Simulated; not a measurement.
# Zn3B: one candidate structure, part 2 of 4

Aim: relax Zn3B from this start, Ni3Sn (D0_19) type (P6_3/mmc, No. 194), and see where it ends.

DFT PBE, scalar-relativistic, plane waves, PAW.

## Step 3: A loose first relaxation

Input file input.yaml:

```yaml
crystal:
  lattice:
    - [5.2185348642, 0.0, 0.0]
    - [-2.6092674321, 4.519383763, 0.0]
    - [0.0, 0.0, 4.1886794084]
  atoms:
    - { symbol: Zn, position: [0.833, 0.666, 0.25] }
    - { symbol: Zn, position: [0.167, 0.833, 0.75] }
    - { symbol: Zn, position: [0.334, 0.167, 0.25] }
    - { symbol: Zn, position: [0.167, 0.334, 0.75] }
    - { symbol: Zn, position: [0.833, 0.167, 0.25] }
    - { symbol: Zn, position: [0.666, 0.833, 0.75] }
    - { symbol: B, position: [0.3333333333, 0.6666666667, 0.25] }
    - { symbol: B, position: [0.6666666667, 0.3333333333, 0.75] }
basis:
  ecutwfc: 420
kpoints:
  mp_grid: { grid: [6, 6, 4] }
hamiltonian:
  xc: pbe
scf:
  occupations: { method: gaussian, width: 0.1 }
  lower_state_search: "off"
output:
  forces: true
  stress: true
  eigenvalues: true
relax:
  adjacent_minimum: "off"
  f_tol: 0.04
  max_steps: 70
  cell: { stress_tol: 0.4 }
```

On the command line:

```bash
dft run input.yaml --threads 1 --pin off --max-ram 2560MiB --backend cpu --events-out ev --progress --plain --runs-dir out
```

Standard output:

```text
Warning: RAYON_NUM_THREADS=1 ignored (pool sized by the plan → 1); use --threads N
Engine: dft, aarch64-unknown-linux-gnu
Pseudopotentials: kind: paw
Pseudopotential: Zn, paw, valence charge 12, recommended cutoff 420 eV (normal), Zn.paw
Pseudopotential: B, paw, valence charge 3, recommended cutoff 420 eV (normal), B.paw
Functional definition: PBE
  parameter kappa = 0.804
  parameter beta = 0.06672455060314922
  exchange = pbe_x(kappa = kappa, mu = beta*pi^2/3)
  correlation = pbe_c(beta = beta)
Crystal: 8 atoms, lattice volume = 98.788 Å³
Basis set: ecut = 420 eV, 1915 PW (Γ), exchange–correlation on 72×72×60 points (8 copies of the dense FFT grid, shifted against one another)
Bands: 47, of which v1, the nominal top of the filled ones, is band 39 counted from 1 (38 counted from 0)
Symmetry: 24 space group operations
Space group: P63/mmc (ITA 194), of the structure as read, at distance tolerance 4.6e-5 Å
k-points: 21 of 144
Non-local potential: Zn, projectors of the file, l = 0: 2, l = 1: 2, l = 2: 3, l = 3: 1
Non-local potential: B, projectors of the file, l = 0: 2, l = 1: 2, l = 2: 1
PAW form: soft (Blöchl's): semilocal exchange-correlation on the pseudo side does not see the compensation charge
PAW one-centre angular grid: Zn, 590 points (default); XC on 64 Gauss nodes
PAW one-centre angular grid: B, 110 points (default); XC on 64 Gauss nodes
Initial density: superposition of atomic densities (neutral atoms: chi_scale 0, normalization atom), corrected by the library's trained network
Initial wavefunctions: pseudopotential atomic-orbital guess
Functional: x = pbe(κ = 0.804, μ = 0.2195149727645171), c = pbe(β = 0.06672455060314922)
SCF iter   1: F=—  HF=-20220.884016 eV  |F-HF|=—  |Δ(HF+E_count)|=         —  Δρ=2.14e-3  dr2=8.14e-3  ethr=1.77e-3  ⟨swp⟩=6.7  Hψ=4147  notcnv=0  defer=1
preconditioner: auto → Resta (q_TF=auto, 2.623 Å⁻¹)  ε∞=11.4  [insulator: Δε(μ)=0.160 eV  Ē_g=10.246 eV  σ=0.100 eV  W_gap=0.54  n_scr=26 (ndim 8)  ℏωp=33.0 eV  f_vac=0.000  D(μ)=1.64/eV (n_scr^D=8)  ε∞_Penn≈11.4]
SCF iter   2: F=—  HF=-20220.883527 eV  |F-HF|=—  |Δ(HF+E_count)|=   4.89e-4  Δρ=1.26e-3  dr2=2.73e-3  ethr=1.04e-5  ⟨swp⟩=1.7  Hψ=1435  notcnv=0  defer=2
SCF iter   3: F=—  HF=-20220.883067 eV  |F-HF|=—  |Δ(HF+E_count)|=   4.60e-4  Δρ=4.90e-4  dr2=1.43e-4  ethr=3.50e-6  ⟨swp⟩=2.0  Hψ=1763  notcnv=0  defer=2
SCF iter   4: F=—  HF=-20220.882997 eV  |F-HF|=—  |Δ(HF+E_count)|=   7.03e-5  Δρ=2.08e-4  dr2=3.62e-5  ethr=1.83e-7  ⟨swp⟩=2.0  Hψ=1762  notcnv=0  defer=2
SCF iter   5: F=—  HF=-20220.882956 eV  |F-HF|=—  |Δ(HF+E_count)|=   4.12e-5  Δρ=7.00e-5  dr2=4.25e-6  ethr=4.65e-8  ⟨swp⟩=2.0  Hψ=1708  notcnv=0  defer=2
SCF iter   6: F=-20220.882955 eV  HF=-20220.882955 eV  |F-HF|=1.59e-9  |Δ(HF+E_count)|=   5.78e-7  Δρ=1.11e-5  dr2=9.33e-8  ethr=1.28e-10  ⟨swp⟩=7.3  Hψ=5313  notcnv=0
SCF 1 converged in 6 iterations: F = -20220.882955 eV  dr2 = 9.33e-8
relax step   1: F+E_penalty+E_count = -20220.88295508 eV  Δ(F+E_penalty+E_count) = +0.000e0 eV  max|allowed force component| = 6.525e-1 eV/Å  Δτ_max = 0.0000 Å  P = +3.935 GPa  Ω = 98.788 Å³  (6 SCF iters, dr2 threshold 1.00e-7 eV, accepted)
Crystal: 8 atoms, lattice volume = 100.818 Å³
Basis set: ecut = 420 eV, 1977 PW (Γ), exchange–correlation on 72×72×60 points (8 copies of the dense FFT grid, shifted against one another)
Initial density: handed on by an earlier stage of this run
Initial wavefunctions: those handed on with the density
iter 1 solved again at ethr=1.43e-5 eV; its pass at ethr=3.10e-3 eV (dr2=1.12e-2 eV) is discarded
SCF iter   1: F=—  HF=-20221.031293 eV  |F-HF|=—  |Δ(HF+E_count)|=         —  Δρ=3.34e-3  dr2=1.13e-2  ethr=1.43e-5  ⟨swp⟩=1.9  Hψ=5153  notcnv=0
preconditioner: auto → Resta (q_TF=auto, 2.614 Å⁻¹)  ε∞=11.3  [insulator: Δε(μ)=0.109 eV  Ē_g=10.155 eV  σ=0.100 eV  W_gap=0.52  n_scr=26 (ndim 8)  ℏωp=32.7 eV  f_vac=0.000  D(μ)=2.32/eV (n_scr^D=20)  ε∞_Penn≈11.3]
SCF iter   2: F=—  HF=-20221.028756 eV  |F-HF|=—  |Δ(HF+E_count)|=   2.54e-3  Δρ=1.30e-3  dr2=2.01e-3  ethr=1.43e-5  ⟨swp⟩=2.1  Hψ=1771  notcnv=0
SCF iter   3: F=—  HF=-20221.028081 eV  |F-HF|=—  |Δ(HF+E_count)|=   6.75e-4  Δρ=9.69e-4  dr2=9.57e-4  ethr=2.57e-6  ⟨swp⟩=2.0  Hψ=1686  notcnv=0
SCF iter   4: F=—  HF=-20221.027804 eV  |F-HF|=—  |Δ(HF+E_count)|=   2.77e-4  Δρ=2.77e-4  dr2=5.58e-5  ethr=1.23e-6  ⟨swp⟩=2.0  Hψ=1776  notcnv=0
SCF iter   5: F=—  HF=-20221.027796 eV  |F-HF|=—  |Δ(HF+E_count)|=   7.96e-6  Δρ=5.57e-5  dr2=2.34e-6  ethr=7.16e-8  ⟨swp⟩=3.0  Hψ=1851  notcnv=0
SCF iter   6: F=-20221.027795 eV  HF=-20221.027795 eV  |F-HF|=6.23e-8  |Δ(HF+E_count)|=   5.40e-7  Δρ=1.10e-5  dr2=5.44e-8  ethr=1.03e-9  ⟨swp⟩=6.3  Hψ=4376  notcnv=0
SCF 2 converged in 6 iterations: F = -20221.027795 eV  dr2 = 5.44e-8
relax step   2: F+E_penalty+E_count = -20221.02779524 eV  Δ(F+E_penalty+E_count) = -1.448e-1 eV  max|allowed force component| = 2.596e-1 eV/Å  Δτ_max = 0.0214 Å  P = +1.341 GPa  Ω = 100.818 Å³  energy of the carried Pulay correction = -2.310e-3 eV  (6 SCF iters, dr2 threshold 8.00e-7 eV, accepted)
Crystal: 8 atoms, lattice volume = 101.954 Å³
iter 1 solved again at ethr=1.17e-5 eV; its pass at ethr=3.10e-3 eV (dr2=9.16e-3 eV) is discarded
SCF iter   1: F=—  HF=-20221.096165 eV  |F-HF|=—  |Δ(HF+E_count)|=         —  Δρ=2.99e-3  dr2=9.26e-3  ethr=1.17e-5  ⟨swp⟩=1.8  Hψ=5528  notcnv=0
preconditioner: auto → Resta (q_TF=auto, 2.609 Å⁻¹)  ε∞=11.4  [insulator: Δε(μ)=0.193 eV  Ē_g=10.093 eV  σ=0.100 eV  W_gap=0.60  n_scr=26 (ndim 8)  ℏωp=32.5 eV  f_vac=0.000  D(μ)=1.35/eV (n_scr^D=8)  ε∞_Penn≈11.4]
SCF iter   2: F=—  HF=-20221.094525 eV  |F-HF|=—  |Δ(HF+E_count)|=   1.64e-3  Δρ=1.78e-3  dr2=3.34e-3  ethr=1.17e-5  ⟨swp⟩=1.0  Hψ=987  notcnv=0
SCF iter   3: F=—  HF=-20221.094205 eV  |F-HF|=—  |Δ(HF+E_count)|=   3.20e-4  Δρ=1.17e-3  dr2=8.59e-4  ethr=4.29e-6  ⟨swp⟩=2.0  Hψ=1786  notcnv=0
SCF iter   4: F=—  HF=-20221.093630 eV  |F-HF|=—  |Δ(HF+E_count)|=   5.76e-4  Δρ=2.42e-4  dr2=4.42e-5  ethr=1.10e-6  ⟨swp⟩=2.0  Hψ=1800  notcnv=0
SCF iter   5: F=—  HF=-20221.093623 eV  |F-HF|=—  |Δ(HF+E_count)|=   6.87e-6  Δρ=4.27e-5  dr2=1.73e-6  ethr=5.67e-8  ⟨swp⟩=2.3  Hψ=1816  notcnv=0
SCF iter   6: F=-20221.093623 eV  HF=-20221.093623 eV  |F-HF|=6.40e-8  |Δ(HF+E_count)|=   5.75e-8  Δρ=1.25e-5  dr2=7.24e-8  ethr=1.03e-9  ⟨swp⟩=7.5  Hψ=4557  notcnv=0
SCF 3 converged in 6 iterations: F = -20221.093623 eV  dr2 = 7.24e-8
relax step   3: F+E_penalty+E_count = -20221.09362284 eV  Δ(F+E_penalty+E_count) = -6.583e-2 eV  max|allowed force component| = 7.678e-2 eV/Å  Δτ_max = 0.0150 Å  P = +0.109 GPa  Ω = 101.954 Å³  energy of the carried Pulay correction = -3.582e-3 eV  (6 SCF iters, dr2 threshold 8.00e-7 eV, accepted)
Crystal: 8 atoms, lattice volume = 102.425 Å³
Basis set: ecut = 420 eV, 2025 PW (Γ), exchange–correlation on 72×72×60 points (8 copies of the dense FFT grid, shifted against one another)
iter 1 solved again at ethr=3.73e-6 eV; its pass at ethr=3.10e-3 eV (dr2=2.91e-3 eV) is discarded
SCF iter   1: F=—  HF=-20221.109054 eV  |F-HF|=—  |Δ(HF+E_count)|=         —  Δρ=1.76e-3  dr2=2.85e-3  ethr=3.73e-6  ⟨swp⟩=2.0  Hψ=5431  notcnv=0
preconditioner: auto → Resta (q_TF=auto, 2.607 Å⁻¹)  ε∞=11.4  [insulator: Δε(μ)=0.119 eV  Ē_g=10.057 eV  σ=0.100 eV  W_gap=0.59  n_scr=26 (ndim 8)  ℏωp=32.4 eV  f_vac=0.000  D(μ)=1.03/eV (n_scr^D=0)  ε∞_Penn≈11.4]
SCF iter   2: F=—  HF=-20221.108633 eV  |F-HF|=—  |Δ(HF+E_count)|=   4.21e-4  Δρ=1.12e-3  dr2=1.20e-3  ethr=3.65e-6  ⟨swp⟩=1.0  Hψ=987  notcnv=0
SCF iter   3: F=—  HF=-20221.108368 eV  |F-HF|=—  |Δ(HF+E_count)|=   2.65e-4  Δρ=1.99e-4  dr2=2.63e-5  ethr=1.54e-6  ⟨swp⟩=2.1  Hψ=1812  notcnv=0
SCF iter   4: F=—  HF=-20221.108352 eV  |F-HF|=—  |Δ(HF+E_count)|=   1.60e-5  Δρ=9.04e-5  dr2=7.62e-6  ethr=3.37e-8  ⟨swp⟩=2.0  Hψ=1795  notcnv=0
SCF iter   5: F=-20221.108349 eV  HF=-20221.108350 eV  |F-HF|=3.58e-7  |Δ(HF+E_count)|=   1.97e-6  Δρ=2.88e-5  dr2=5.56e-7  ethr=1.03e-9  ⟨swp⟩=6.0  Hψ=5639  notcnv=0
SCF 4 converged in 5 iterations: F = -20221.108349 eV  dr2 = 5.56e-7
relax step   4: F+E_penalty+E_count = -20221.10834933 eV  Δ(F+E_penalty+E_count) = -1.473e-2 eV  max|allowed force component| = 1.036e-1 eV/Å  Δτ_max = 0.0046 Å  P = -0.304 GPa  Ω = 102.425 Å³  energy of the carried Pulay correction = -4.106e-3 eV  (5 SCF iters, dr2 threshold 8.00e-7 eV, accepted)
Crystal: 8 atoms, lattice volume = 102.343 Å³
iter 1 solved again at ethr=2.79e-7 eV; its pass at ethr=3.10e-3 eV (dr2=2.18e-4 eV) is discarded
SCF iter   1: F=—  HF=-20221.111607 eV  |F-HF|=—  |Δ(HF+E_count)|=         —  Δρ=5.97e-4  dr2=2.62e-4  ethr=2.79e-7  ⟨swp⟩=3.0  Hψ=5307  notcnv=0
preconditioner: auto → Kerker (q_TF=auto, 2.608 Å⁻¹)  [metal: Δε(μ)=0.085 eV  Ē_g=10.060 eV  σ=0.100 eV  W_gap=0.45  n_scr=26 (ndim 8)  ℏωp=32.4 eV  f_vac=0.000  D(μ)=0.94/eV (n_scr^D=0)]
SCF iter   2: F=—  HF=-20221.111557 eV  |F-HF|=—  |Δ(HF+E_count)|=   4.93e-5  Δρ=3.18e-4  dr2=8.78e-5  ethr=2.79e-7  ⟨swp⟩=2.0  Hψ=1598  notcnv=0
SCF iter   3: F=—  HF=-20221.111545 eV  |F-HF|=—  |Δ(HF+E_count)|=   1.25e-5  Δρ=2.08e-4  dr2=3.48e-5  ethr=1.13e-7  ⟨swp⟩=2.0  Hψ=1639  notcnv=0
SCF iter   4: F=—  HF=-20221.111534 eV  |F-HF|=—  |Δ(HF+E_count)|=   1.09e-5  Δρ=4.18e-5  dr2=1.17e-6  ethr=4.47e-8  ⟨swp⟩=2.0  Hψ=1760  notcnv=0
SCF iter   5: F=-20221.111534 eV  HF=-20221.111534 eV  |F-HF|=1.84e-8  |Δ(HF+E_count)|=   1.46e-7  Δρ=5.89e-6  dr2=4.65e-8  ethr=8.60e-10  ⟨swp⟩=7.5  Hψ=4834  notcnv=0
SCF 5 converged in 5 iterations: F = -20221.111534 eV  dr2 = 4.65e-8
relax step   5: F+E_penalty+E_count = -20221.11153364 eV  Δ(F+E_penalty+E_count) = -3.184e-3 eV  max|allowed force component| = 1.111e-2 eV/Å  Δτ_max = 0.0069 Å  P = -0.225 GPa  Ω = 102.343 Å³  energy of the carried Pulay correction = -4.014e-3 eV  (5 SCF iters, dr2 threshold 6.71e-7 eV, accepted)
Basis set: ecut = 420 eV, 2025 PW (Γ), exchange–correlation on 72×72×64 points (8 copies of the dense FFT grid, shifted against one another)
Initial wavefunctions: pseudopotential atomic-orbital guess (no wavefunctions were taken with the density)
iter 1 solved again at ethr=1.24e-7 eV; its pass at ethr=3.10e-3 eV (dr2=9.64e-5 eV) is discarded
SCF iter   1: F=—  HF=-20221.116047 eV  |F-HF|=—  |Δ(HF+E_count)|=         —  Δρ=9.63e-4  dr2=2.32e-5  ethr=1.24e-7  ⟨swp⟩=2.9  Hψ=6651  notcnv=0
preconditioner: auto → Kerker (q_TF=auto, 2.608 Å⁻¹)  [metal: Δε(μ)=0.085 eV  Ē_g=10.063 eV  σ=0.100 eV  W_gap=0.45  n_scr=26 (ndim 8)  ℏωp=32.4 eV  f_vac=0.000  D(μ)=0.94/eV (n_scr^D=0)]
SCF iter   2: F=—  HF=-20221.117633 eV  |F-HF|=—  |Δ(HF+E_count)|=   1.59e-3  Δρ=4.90e-4  dr2=6.17e-6  ethr=2.97e-8  ⟨swp⟩=1.0  Hψ=988  notcnv=0
SCF iter   3: F=—  HF=-20221.118265 eV  |F-HF|=—  |Δ(HF+E_count)|=   6.31e-4  Δρ=1.19e-5  dr2=5.71e-8  ethr=7.92e-9  ⟨swp⟩=2.2  Hψ=1711  notcnv=0
SCF iter   4: F=—  HF=-20221.118265 eV  |F-HF|=—  |Δ(HF+E_count)|=  5.28e-10  Δρ=4.17e-6  dr2=1.06e-8  ethr=6.56e-12  ⟨swp⟩=7.0  Hψ=4995  notcnv=0
SCF iter   5: F=-20221.118265 eV  HF=-20221.118265 eV  |F-HF|=3.97e-10  |Δ(HF+E_count)|=   1.35e-9  Δρ=1.60e-6  dr2=1.67e-9  ethr=6.56e-12  ⟨swp⟩=4.5  Hψ=3698  notcnv=0
SCF 6 converged in 5 iterations: F = -20221.118265 eV  dr2 = 1.67e-9
relax step   6: F+E_penalty+E_count = -20221.11826462 eV  Δ(F+E_penalty+E_count) = -6.731e-3 eV  max|allowed force component| = 1.052e-2 eV/Å  Δτ_max = 0.0000 Å  P = -0.180 GPa  Ω = 102.343 Å³  stress off target by 2.79e-1 GPa  SCF on the basis re-selected at this cell (its energy is not comparable with the rows above)  (5 SCF iters)
basis re-selected at this cell: Δ(F+E_penalty+E_count) = -6.731e-3 eV, ΔP = +0.045 GPa vs the last step (what re-selecting the basis moved, of the pressure what is left beyond the Pulay correction that the steps carried, after the strain that the cell walked since its last selection, with what the two solves' SCF thresholds leave and, on support functions, any second-order correction that the steps lacked; it is no measure of the basis error at this ecutwfc). The dense FFT grid was sized anew with the basis: this SCF ran on 36×36×32 points, the steps before it on 36×36×30, so part of this shift can come from that change (see relax.cell in the input reference). This SCF's stress stands 2.79e-1 GPa from its target on what of the cell is left free (relax.cell.stress_tol is 4.00e-1 GPa) and its largest allowed force component is 1.05e-2 eV/Å (relax.f_tol is 4.00e-2 eV/Å): within both
SCF converged after 5 iterations
Free energy (F): -20221.118265 eV
Harris-Foulkes:  -20221.118265 eV  (|F-HF|=3.97e-10)
Internal energy: -20221.113546 eV  (E = F + TS)
E sigma→0 (E₀):  -20221.115905 eV
Entropy (-TS):   -0.004718 eV (-0.590 meV/atom)
Fermi energy:    11.670118 eV
--- Per-component energies (eV) ---
  E_band       = 347.763483
  E_kinetic    = 868.646669
  E_local      = -9513.317428  (includes V_loc(G=0)·N_el)
  E_nonlocal   = 3692.124624
  E_hartree    = 4022.937711
  E_xc         = -887.497612
  E_vxc        = -388.370982  (∫ρ·V_xc dr)
  E_paw        = -11106.829111  (= ΣΔE_a)
  E_vpaw       = -2357.193287  (= ΣTr[D̂ρ^β])
  E_aug_tail   = -0.002124  (compensation charges beyond the density's cutoff)
  E_ewald      = -7297.176275
  E_smearing   = -0.004718  (= −TS)
  E_closure    = -0.000000  (closes the sum)
  Σ components = -20221.118265   (vs F -20221.118265, Δ=0.00e0)
--- Forces (eV/Å), atoms counted from 1 ---
  atom   1  Zn    -0.00000000     0.01051978     0.00000000
  atom   2  Zn    -0.00911040     0.00525989     0.00000000
  atom   3  Zn    -0.00911040    -0.00525989     0.00000000
  atom   4  Zn    -0.00000000    -0.01051978     0.00000000
  atom   5  Zn     0.00911040    -0.00525989     0.00000000
  atom   6  Zn     0.00911040     0.00525989     0.00000000
  atom   7  B     -0.00000000     0.00000000     0.00000000
  atom   8  B      0.00000000     0.00000000     0.00000000
  max |Σ_I F_I| component: 6.94e-18 eV/Å
--- Stress (GPa, compression-positive) ---
       -0.279188      -0.000000      -0.000000
       -0.000000      -0.279188      -0.000000
        0.000000      -0.000000       0.018662
  P = ⅓ Tr σ = -0.1799 GPa (-1.799 kbar)
--- Band table (eV; the first three rows and the last of 21) ---
  k-point 0: bands = ["-0.1875", "2.4307", "2.7182", "2.7291", "2.8604", "3.0552", "3.0552", "3.1273", "3.1273", "3.3899", "3.3899", "3.5767", "3.6579", "3.6611", "3.6611", "3.7359", "3.7681", "3.7681", "4.0294", "4.0294", "4.1210", "4.1210", "4.1920", "4.1920", "4.2266", "4.2266", "4.2273", "4.2273", "4.4309", "4.5640", "4.6049", "7.1030", "7.2806", "7.5420", "7.5420", "7.6165", "8.6834", "8.6834", "8.8932", "12.2787", "13.4765", "13.4860", "13.4860", "14.1145", "15.5675", "15.5675", "15.9727"]
  k-point 1: bands = ["0.2513", "2.2821", "2.6098", "2.6715", "3.0978", "3.0978", "3.1036", "3.1036", "3.1218", "3.2696", "3.3612", "3.3612", "3.4500", "3.4500", "3.8293", "3.8729", "3.9687", "3.9687", "4.0845", "4.0845", "4.1170", "4.1170", "4.1406", "4.1406", "4.1921", "4.1921", "4.3166", "4.4220", "4.4220", "4.5750", "4.6005", "4.7762", "7.7929", "7.8020", "7.8020", "8.1075", "8.7088", "8.7088", "10.4591", "11.7032", "12.2515", "12.4222", "12.4222", "13.1714", "13.1714", "15.7164", "18.2104"]
  k-point 2: bands = ["1.4268", "1.4268", "2.5225", "2.5225", "3.1349", "3.1349", "3.1349", "3.1349", "3.2218", "3.2218", "3.3015", "3.3015", "3.3015", "3.3015", "3.8343", "3.8343", "4.0553", "4.0553", "4.0553", "4.0553", "4.0643", "4.0643", "4.1781", "4.1781", "4.1781", "4.1781", "4.3668", "4.3668", "4.3668", "4.3668", "4.5892", "4.5892", "8.4411", "8.4411", "8.4411", "8.4411", "8.5431", "8.5431", "9.8908", "9.8908", "11.7930", "11.7930", "11.7930", "11.7930", "16.1301", "16.1301", "19.3267"]
  k-point 20: bands = ["2.6747", "2.6747", "2.9929", "2.9929", "3.1177", "3.1177", "3.2722", "3.2722", "3.3625", "3.3625", "3.3754", "3.3754", "3.4965", "3.4965", "3.5248", "3.5248", "3.6182", "3.6182", "3.8758", "3.8758", "3.8996", "3.8996", "3.9889", "3.9889", "4.0530", "4.0530", "4.2225", "4.2225", "4.3637", "4.3637", "4.8034", "4.8034", "5.3097", "5.3097", "5.4235", "5.4235", "11.1096", "11.1096", "12.2882", "12.2882", "12.7972", "12.7972", "16.2088", "16.2088", "17.6289", "17.6289", "17.6788"]
--- Relaxed structure (5 steps of the walk, 5 accepted, 1 SCFs on fresh bases) ---
  F+E_penalty+E_count = -20221.11826462 eV   max|allowed force component| = 1.052e-2 eV/Å   (the final SCF, on the basis selected at the relaxed cell)
  cell:  # Å, volume = 102.3427 Å³
    - [5.118000551357195, 0.0, 0.0]
    - [-2.5590002756785974, 4.432318494058094, 0.0]
    - [0.0, 0.0, 4.511548851889045]
  atoms:
    - { symbol: Zn, position: [0.830248820627526, 0.6604976412550524, 0.25] }
    - { symbol: Zn, position: [0.16975117937247391, 0.8302488206275261, 0.7500000000000001] }
    - { symbol: Zn, position: [0.33950235874494766, 0.16975117937247383, 0.25] }
    - { symbol: Zn, position: [0.16975117937247383, 0.33950235874494766, 0.7500000000000001] }
    - { symbol: Zn, position: [0.830248820627526, 0.16975117937247383, 0.25] }
    - { symbol: Zn, position: [0.6604976412550524, 0.8302488206275261, 0.7500000000000001] }
    - { symbol: B, position: [0.3333333333333333, 0.6666666666666667, 0.25] }
    - { symbol: B, position: [0.6666666666666667, 0.3333333333333333, 0.7500000000000001] }
```

Wall time 43 s (1 thread of Arm Neoverse V1, shared host); peak memory 0.39 GiB.

The steps of the relaxation:

```csv
step,E - E(step 1) (eV/cell),largest force component (eV/Å),pressure (GPa),volume (Å³)
1,0.0000,0.6525,3.93,98.79
2,-0.1448,0.2596,1.34,100.82
3,-0.2107,0.0768,0.11,101.95
4,-0.2254,0.1036,-0.30,102.43
5,-0.2286,0.0111,-0.23,102.34
6,-0.2353,0.0105,-0.18,102.34
```

Step 1 is the start. Step 6 repeats the geometry before it on a plane-wave basis chosen anew for that cell, so its energy need not be comparable with the rows above.

|  | before | after | change |
| --- | --- | --- | --- |
| a (Å) | 5.219 | 5.118 | -1.9 % |
| b (Å) | 5.219 | 5.118 | -1.9 % |
| c (Å) | 4.189 | 4.512 | +7.7 % |
| volume (Å³/atom) | 12.35 | 12.79 | +3.6 % |
| shortest distance (Å) | 2.578 | 2.512 | -2.6 % |
| space group (0.01 Å) | P6_3/mmc | P6_3/mmc | same |

Forces and stress were held to the start's 24 operations: a distortion of lower symmetry was not tested.

[end of part 2 of 4]
